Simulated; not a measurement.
# Rh2C3: a trial structure relaxed, part 2 of 2

Aim: relax Rh2C3 from this start, A-type sesquioxide type (P-3m1, No. 164), and see where it ends.

DFT PBE, scalar-relativistic, plane waves, PAW. The steps go on from the part before.

### 4 Relaxing cell and atoms

input.yaml reads:

```yaml
crystal:
  lattice:
    - [3.1858153114, 0.0, 0.0]
    - [-1.5929076557, 2.7589969914, 0.0]
    - [0.0, 0.0, 5.708734109]
  atoms:
    - { symbol: Rh, position: [0.3333333333, 0.6666666667, 0.2473999526] }
    - { symbol: Rh, position: [0.6666666667, 0.3333333333, 0.7526000474] }
    - { symbol: C, position: [0.0, 0.0, 0.0] }
    - { symbol: C, position: [0.3333333333, 0.6666666667, 0.6038641237] }
    - { symbol: C, position: [0.6666666667, 0.3333333333, 0.3961358763] }
basis:
  ecutwfc: 420
kpoints:
  mp_grid: { grid: [12, 12, 8] }
hamiltonian:
  xc: pbe
scf:
  occupations: { method: gaussian, width: 0.1 }
output:
  forces: true
  stress: true
  eigenvalues: true
relax:
  adjacent_minimum: "off"
  f_tol: 0.01
  max_steps: 80
  cell: { stress_tol: 0.05 }
```

Started as:

```bash
> dft run input.yaml --threads 1 --pin off --max-ram 2560MiB --backend cpu --events-out ev --progress --plain --runs-dir out
```

Log, shortened:

```text
Warning: RAYON_NUM_THREADS=1 ignored (pool sized by the plan → 1); use --threads N
[...]
Pseudopotentials: kind: paw
Pseudopotential: Rh, paw, valence charge 17, recommended cutoff 420 eV (normal), Rh.paw
Pseudopotential: C, paw, valence charge 4, recommended cutoff 420 eV (normal), C.paw
Functional definition: PBE
[...]
Crystal: 5 atoms, lattice volume = 50.178 Å³
Basis set: ecut = 420 eV, 991 PW (Γ), exchange–correlation on 48×48×80 points (8 copies of the dense FFT grid, shifted against one another)
Bands: 28, of which v1, the nominal top of the filled ones, is band 23 counted from 1 (22 counted from 0)
Symmetry: 12 space group operations
Space group: P-3m1 (ITA 164), of the structure as read, at distance tolerance 3.7e-5 Å
k-points: 131 of 1152
[...]
SCF iter   1: F=—  HF=-13551.336767 eV  |F-HF|=—  |Δ(HF+E_count)|=         —  Δρ=1.99e-2  dr2=2.79e-1  ethr=1.77e-3  ⟨swp⟩=5.5  Hψ=14205  notcnv=0
[...]
       -0.000000       0.000000      -0.003438
  P = ⅓ Tr σ = -0.0067 GPa (-0.067 kbar)
--- Band table (eV; the first three rows and the last of 131) ---
[...]
--- Relaxed structure (3 steps of the walk, 3 accepted, 1 SCFs on fresh bases) ---
  F+E_penalty+E_count = -13551.30157578 eV   max|allowed force component| = 4.568e-3 eV/Å   (the final SCF, on the basis selected at the relaxed cell)
  cell:  # Å, volume = 50.2474 Å³
    - [3.1887993919745754, -7.984819544567715e-33, 1.8433158677386164e-19]
    - [-1.5943996959872877, 2.7615812810223543, -9.21657933869314e-20]
    - [3.3030791616317634e-19, -2.7821456696080628e-33, 5.7059634226653415]
  atoms:
    - { symbol: Rh, position: [0.3333333333333333, 0.6666666666666666, 0.24715770327490902] }
    - { symbol: Rh, position: [0.6666666666666666, 0.3333333333333333, 0.7528422967250908] }
    - { symbol: C, position: [5.302151596850972e-36, -1.8614783564484266e-35, 7.24454326306137e-71] }
    - { symbol: C, position: [0.3333333333333333, 0.6666666666666666, 0.6040737180478173] }
    - { symbol: C, position: [0.6666666666666666, 0.3333333333333333, 0.39592628195218277] }
```

Wall time 38 s (1 thread of Arm Neoverse V1, shared host); peak memory 0.42 GiB.

Step by step:

```csv
step,E - E(step 1) (eV/cell),largest force component (eV/Å),pressure (GPa),volume (Å³)
1,0.0000,0.0314,0.42,50.18
2,0.0000,0.0165,0.07,50.24
3,0.0000,0.0046,-0.01,50.25
4,-0.0001,0.0046,-0.01,50.25
```

Step 1 is the start. Step 4 repeats the geometry before it on a plane-wave basis chosen anew for that cell, so its energy need not be comparable with the rows above.

|  | before | after | change |
| --- | --- | --- | --- |
| a (Å) | 3.186 | 3.189 | +0.1 % |
| b (Å) | 3.186 | 3.189 | +0.1 % |
| c (Å) | 5.709 | 5.706 | 0.0 % |
| volume (Å³/atom) | 10.04 | 10.05 | +0.1 % |
| shortest distance (Å) | 2.026 | 2.027 | +0.1 % |
| space group (0.01 Å) | P-3m1 | P-3m1 | same |

Forces and stress were held to the start's 12 operations: a distortion of lower symmetry was not tested.

### 5 Results

The summary covers parts 1 to 2. Changes of volume or cell count from the first structure of part 1.

Formation energies count from the elements, computed with the same settings in runs not shown here.

```
                          quantity                                                                       value
                              cell  a = 3.189 Å, b = 3.189 Å, c = 5.706 Å, α = 90.00°, β = 90.00°, γ = 120.00°
                       space group                                                             P-3m1 (No. 164)
                            volume                                                               10.05 Å³/atom
                   gap on the mesh                                                                none (metal)
formation energy from the elements                                                              +1.463 eV/atom
```

In words: The space group stayed P-3m1, and from the first guess the volume went from 9.46 to 10.05 Å³/atom. The formation energy of +1.46 eV/atom is positive, so the elements lie lower than this structure; another structure of the compound can lie lower.
